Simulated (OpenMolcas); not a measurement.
# Ag⁵⁺ among point charges: CASSCF and CASPT2 levels and susceptibility

Aim: the splitting of the states of Ag⁵⁺ in the field of 8 point charges, its lowest levels with spin-orbit coupling and its magnetic susceptibility.

The numbers are computed with OpenMolcas 26.06 (state-averaged CASSCF and CASPT2, spin-orbit coupling by RASSI with atomic mean-field integrals), except any that are marked as measured or tabulated.

## 1. The atom as given

* Species: Ag⁵⁺ (silver, Z = 47, 42 electrons)
* Basis: ANO-RCC-VDZP [6s5p3d1f], 43 functions
* Scalar Hamiltonian: DKH2, point nucleus
* Inactive shells: 1s 2s 2p 3s 3p 3d 4s 4p
* Active space: 6 electrons in 5 orbitals (4d)
* Some configurations of this space: 4d6
* Orbitals: optimised for each spin and parity, averaged over all roots

Outer shells as boxes (Hund's rule):

4d6
```
4d [↑↓][↑ ][↑ ][↑ ][↑ ]
```

The ion sits among 8 point charges of -0.6 e arranged as a cube (Oh), 2.26 Å from the ion.

Each step is its own input file, run in one work folder so that later steps find the files of earlier ones. Labels, J, g values, rates, χT and fits are worked out afterwards by a script from the matrices that RASSI stores. The input lists half of the charges; inversion (Group=XYZ) makes the rest.

## 2. One- and two-electron integrals

a.inp reads:

```
&GATEWAY
Coord
1

Ag 0.0 0.0 0.0
Basis=ANO-RCC-VDZP
Group=XYZ
NoMove
AngMom=0.0 0.0 0.0
AMFI
XField
4 Angstrom 0
1.304812 1.304812 1.304812 -0.600000
1.304812 1.304812 -1.304812 -0.600000
1.304812 -1.304812 1.304812 -0.600000
1.304812 -1.304812 -1.304812 -0.600000
&SEWARD
```

Started as:

```console
$ OMP_NUM_THREADS=1 MOLCAS_MEM=1689 MOLCAS_PROJECT=a pymolcas a.inp > a.log
```

Standard output:

```text
Basis set label: AG.ANO-RCC...6S5P3D1F.

      Electronic valence basis set:
      ------------------
      Associated Effective Charge  47.000000 au
      Associated Actual Charge     47.000000 au
      Nuclear Model: Point charge

      Shell  nPrim  nBasis  Cartesian Spherical Contaminant
         s      21       6        X
         p      18       5        X
         d      13       3                 X
         f       6       1                 X
                  Relativistic Douglas-Kroll-Hess integrals:
                    - DKH order of Hamiltonian: 2
                    - DKH order of Properties : 0
                  Atomic mean-field integrals
```

## 3. Reference wave functions, quintets of even parity, 5 roots

a.inp reads:

```
&RASSCF
FileOrb=start.orb
Symmetry=1
Spin=5
nActEl=6 0 0
Inactive=9 9
Ras2=5 0
CIRoot=5 5 1
SDav=5
CIMx=300
Iter=120 100
PrWF=0.3
OrbListing=Nothing
MaxOrb=0
>>> COPY $Project.JobIph JOB001
```

Started as:

```console
$ OMP_NUM_THREADS=1 MOLCAS_MEM=1689 MOLCAS_PROJECT=a pymolcas a.inp > a.log
```

start.orb holds the contracted functions of the basis, ordered by shell, or the orbitals of the step before.

Standard output, shortened:

```text
[...]
      Number of active orbitals                  5
[...]
      Spin quantum number                      2.0
[...]
      Active orbitals                            5   0
[...]
      Number of CSFs                             5
      Number of root(s) required                 5
[...]
      Convergence after  7 iterations
[...]
      Natural orbitals and occupation numbers for root  1
      sym 1:   1.000000   1.000000   2.000000   1.000000   1.000000
      Natural orbitals and occupation numbers for root  2
      sym 1:   1.000000   1.000000   1.000000   1.000000   2.000000
      Natural orbitals and occupation numbers for root  3
      sym 1:   1.000000   2.000000   1.000000   1.000000   1.000000
::    RASSCF root number  1 Total energy:  -5311.08242430
::    RASSCF root number  2 Total energy:  -5311.08242430
::    RASSCF root number  3 Total energy:  -5311.07911440
::    RASSCF root number  4 Total energy:  -5311.07911440
::    RASSCF root number  5 Total energy:  -5311.07911440
```

## 4. Reference wave functions, triplets of even parity, 45 roots

a.inp reads:

```
&RASSCF
FileOrb=start.orb
Symmetry=1
Spin=3
nActEl=6 0 0
Inactive=9 9
Ras2=5 0
CIRoot=45 45 1
SDav=45
CIMx=300
Iter=120 100
PrWF=0.3
OrbListing=Nothing
MaxOrb=0
>>> COPY $Project.JobIph JOB002
```

Started as:

```console
$ OMP_NUM_THREADS=1 MOLCAS_MEM=1689 MOLCAS_PROJECT=a pymolcas a.inp > a.log
```

Standard output, shortened:

```text
[...]
      Number of active orbitals                  5
[...]
      Spin quantum number                      1.0
[...]
      Active orbitals                            5   0
[...]
      Number of CSFs                            45
      Number of root(s) required                45
[...]
      Convergence after  7 iterations
[...]
      Natural orbitals and occupation numbers for root  1
      sym 1:   0.802302   1.023168   1.569454   1.023277   1.581798
      Natural orbitals and occupation numbers for root  2
      sym 1:   1.023154   1.023412   1.588815   0.802291   1.562329
      Natural orbitals and occupation numbers for root  3
      sym 1:   0.802295   1.023407   1.564315   1.023118   1.586866
::    RASSCF root number  1 Total energy:  -5310.97891038
::    RASSCF root number  2 Total energy:  -5310.97891038
::    RASSCF root number  3 Total energy:  -5310.97891038
[...]
::    RASSCF root number 27 Total energy:  -5310.95168172
::    RASSCF root number 28 Total energy:  -5310.94963148
::    RASSCF root number 29 Total energy:  -5310.94963148
::    RASSCF root number 30 Total energy:  -5310.94963148
```

## 5. CASSCF: singlets of even parity, 50 roots

a.inp reads:

```
&RASSCF
FileOrb=start.orb
Symmetry=1
Spin=1
nActEl=6 0 0
Inactive=9 9
Ras2=5 0
CIRoot=50 50 1
SDav=50
CIMx=300
Iter=120 100
PrWF=0.3
OrbListing=Nothing
MaxOrb=0
>>> COPY $Project.JobIph JOB003
```

Standard output, shortened:

```text
[...]
      Number of active orbitals                  5
[...]
      Spin quantum number                      0.0
[...]
      Active orbitals                            5   0
[...]
      Number of CSFs                            50
      Number of root(s) required                50
[...]
      Convergence after  7 iterations
[...]
      Natural orbitals and occupation numbers for root  1
      sym 1:   1.098190   1.497522   0.906362   0.774501   1.723425
      Natural orbitals and occupation numbers for root  2
      sym 1:   0.754512   1.723425   0.946340   1.078201   1.497522
      Natural orbitals and occupation numbers for root  3
      sym 1:   0.886937   1.432695   0.786945   1.115263   1.778159
::    RASSCF root number  1 Total energy:  -5310.92757524
::    RASSCF root number  2 Total energy:  -5310.92757524
::    RASSCF root number  3 Total energy:  -5310.92730568
[...]
::    RASSCF root number 27 Total energy:  -5310.87682506
::    RASSCF root number 28 Total energy:  -5310.87682506
::    RASSCF root number 29 Total energy:  -5310.84925661
::    RASSCF root number 30 Total energy:  -5310.84925661
```

## 6. RASSI: spin-orbit coupling between the states

a.inp reads:

```
&RASSI
NrOfJobIphs=3 5 45 50
1 2 3 4 5
1 2 3 4 5 6 7 8 9 10 11 12 13 14 15 16 17 18 19 20 21 22 23 24 25 26 27
28 29 30 31 32 33 34 35 36 37 38 39 40 41 42 43 44 45
1 2 3 4 5 6 7 8 9 10 11 12 13 14 15 16 17 18 19 20 21 22 23 24 25 26 27
28 29 30 31 32 33 34 35 36 37 38 39 40 41 42 43 44 45 46 47 48 49 50
IphNames
JOB001
JOB002
JOB003
EJob
SpinOrbit
DIPRint=1.0
SOCoupling=1000.0
Subsets=2
Property=9
'ANGMOM' 1 'ANGMOM' 2 'ANGMOM' 3 'MLTPL  1' 1 'MLTPL  1' 2 'MLTPL  1' 3
'AMFI' 1 'AMFI' 2 'AMFI' 3
SOProperty=3
'ANGMOM' 1 'ANGMOM' 2 'ANGMOM' 3
```

Standard output, shortened:

```text
SPIN-FREE ENERGIES:
  (Shifted by EMIN (a.u.) =      -5311.0824242995)
 SF State       Relative EMIN(au)   Rel lowest level(eV)    D:o, cm**(-1)      L_eff
     1             0.0000000000        0.0000000000              0.0000         2.0
     2             0.0000000000        0.0000000000              0.0000         2.0
     3             0.0033098968        0.0900668796            726.4384         2.0
     4             0.0033098968        0.0900668796            726.4384         2.0
     5             0.0033098968        0.0900668796            726.4384         2.0
     6             0.1035139160        2.8167571496          22718.6786         5.0
     7             0.1035139160        2.8167571496          22718.6786         5.0
     8             0.1035139160        2.8167571496          22718.6786         5.0
     9             0.1042191411        2.8359473040          22873.4576         5.0
    10             0.1042191411        2.8359473040          22873.4576         5.0
[...]
Eigenvalues of complex Hamiltonian:
   -----------------------------------
  (Shifted by EMIN (a.u.) =      -5311.0824242995)
 SO State       Relative EMIN(au)   Rel lowest level(eV)    D:o, cm**(-1)     J-value
     1            -0.0135331460        0.0000000000              0.0000         3.2
     2            -0.0132576600        0.0074963553             60.4622         2.6
     3            -0.0132576600        0.0074963553             60.4622         3.3
     4            -0.0132576600        0.0074963553             60.4622         3.5
     5            -0.0130473176        0.0132200639            106.6270         2.9
     6            -0.0130473176        0.0132200639            106.6270         3.5
     7            -0.0123895766        0.0311181097            250.9845         3.4
     8            -0.0123895766        0.0311181097            250.9845         3.1
     9            -0.0123895766        0.0311181097            250.9845         3.1
    10            -0.0020160404        0.3133964079           2527.7125         2.4
    11            -0.0004815739        0.3551513697           2864.4890         2.4
[...]
```

These steps: 25 s of run time, 1 thread of Arm Neoverse V1, shared host.

Spin-free states, with their symmetry labels:

| state | degeneracy | E (cm-1) | free-ion L (%) |
| --- | --- | --- | --- |
| 5E | 2 | 0 | D (100) |
| 5T2 | 3 | 726 | D (100) |
| 3T1 | 3 | 22719 | H (98) |
| 3E | 2 | 22873 | H (100) |
| 3T2 | 3 | 23313 | H (99) |
| 3T1 | 3 | 23472 | H (98) |
| 3T1 | 3 | 25860 | P (80) |
| 3A2 | 1 | 26294 | F (100) |
| 3T2 | 3 | 26525 | F (98) |
| 3T1 | 3 | 26942 | F (82) |
| 3A1 | 1 | 28349 | G (100) |
| 3T1 | 3 | 28615 | G (98) |
| 3E | 2 | 28695 | G (100) |
| 3T2 | 3 | 29145 | G (99) |
| 1E | 2 | 33985 | I (99) |
| 1T2 | 3 | 34045 | I (99) |
| 1A2 | 1 | 34227 | I (100) |
| 1T2 | 3 | 34726 | I (98) |
| 1T1 | 3 | 34778 | I (95) |
| 1A1 | 1 | 34814 | I (92) |
| 1T2 | 3 | 36121 | G (96) |
| 3E | 2 | 36386 | D (100) |
| 3T2 | 3 | 36716 | D (100) |
| 1E | 2 | 36722 | G (99) |

With spin-orbit coupling:

| E (cm-1) | Degeneracy | Label | 2S+1 |
| --- | --- | --- | --- |
| 0.0 | 1 | A1 | 5 |
| 60.5 | 3 | T1 | 5 |
| 106.6 | 2 | E | 5 |
| 251.0 | 3 | T2 | 5 |
| 2528 | 1 | A2 | 5 |
| 2864 | 3 | T2 | 5 |
| 3173 | 3 | T1 | 5 |
| 4285 | 2 | E | 5 |
| 4516 | 3 | T2 | 5 |
| 5437 | 3 | T1 | 5 |
| 5900 | 1 | A1 | 5 |
| 23293 | 3 | T2 | 3 |
| 23713 | 1 | A1 | 3 |
| 23722 | 2 | E | 3 |
| 23742 | 3 | T1 | 3 |
| 24071 | 3 | T2 | 3 |
| 24212 | 3 | T1 | 3 |
| 24393 | 1 | A2 | 3 |
| 24404 | 2 | E | 3 |
| 24410 | 1 | A1 | 3 |
| 24412 | 3 | T2 | 3 |
| 24574 | 2 | E | 3 |
| 24590 | 3 | T1 | 3 |
| 24800 | 3 | T2 | 3 |

The table of states holds 24 of 43 computed; the rest, higher up, is left out.

Powder χT (cm³ K/mol): 0.26 at 2 K, 0.65 at 5 K, 1.29 at 10 K, 2.52 at 20 K, 4.43 at 50 K, 5.12 at 100 K, 5.32 at 150 K, 5.42 at 200 K, 5.47 at 250 K, 5.50 at 300 K.

Orbitals of the lowest block (energies include the constant potential of the surroundings):

```csv
shell,space,energy (hartree),mean occupation,⟨r²⟩ (bohr²)
1s,inactive,-943.6832,2.000,0.00127
2s,inactive,-143.5945,2.000,0.0213
2p,inactive,-128.8185,6.000,0.0169
3s,inactive,-29.0862,2.000,0.154
3p,inactive,-24.0952,6.000,0.155
3d,inactive,-16.1968,10.000,0.141
4s,inactive,-5.8795,2.000,0.939
4p,inactive,-4.2928,6.000,1.07
4d,RAS2,,6.000,1.58
```

(Continued in part 2 of 2.)
